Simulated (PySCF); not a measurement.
# C3H6BNO2: the cost of one run

The runs use PySCF 2.14.0, with density-fitted response routines of our own; the level of theory stands in each step. All values are computed, except where a source is named. Atoms are numbered from 0 throughout.

**1. The molecule as given**

13 atoms, charge 0, multiplicity 1; geometry from: GFN2-xTB.

Bonds of the start (Å): C0–O1 1.41, O1–B2 1.35, B2–C3 1.56, C3–N4 1.15, B2–O5 1.35, O5–C6 1.41, C0–H7 1.09, C0–H8 1.09, C0–H9 1.09, C6–H10 1.09, C6–H11 1.09, C6–H12 1.09.

**2. Ultraviolet spectrum: CAM-B3LYP/def2-SVPD**

Job settings and geometry (Å):

```
{"job": {"kind": "uv", "xc": "CAM-B3LYP", "basis": "def2-SVPD", "nstates": 8, "ntriplets": 3}, "charge": 0, "multiplicity": 1}
C     -2.447287    -0.237287     0.042833
O     -1.181672    -0.840428     0.151064
B     -0.009237    -0.181130     0.129938
C      0.062635     1.373308    -0.024036
N      0.116593     2.513564    -0.139567
O      1.099341    -0.934146     0.246040
C      2.415336    -0.438623     0.250508
H     -2.957336    -0.653999    -0.828836
H     -3.023787    -0.477129     0.939299
H     -2.379145     0.848980    -0.063213
H      2.984758    -0.972550    -0.513595
H      2.861071    -0.635609     1.228730
H      2.454341     0.635534     0.048740
```

With the program's defaults for keys left out, this is: TDDFT CAM-B3LYP/def2-SVPD, vertical, gas phase, core orbitals frozen in the response.

Command:

```
OMP_NUM_THREADS=1 python probes_run.py task.json out
```

This one command runs all jobs of the session in turn.

**Question.** How long does this first job take on 1 thread of Arm Neoverse N1, shared host, and how much memory does it need?

About 67 s, with a peak of 0.86 GiB.
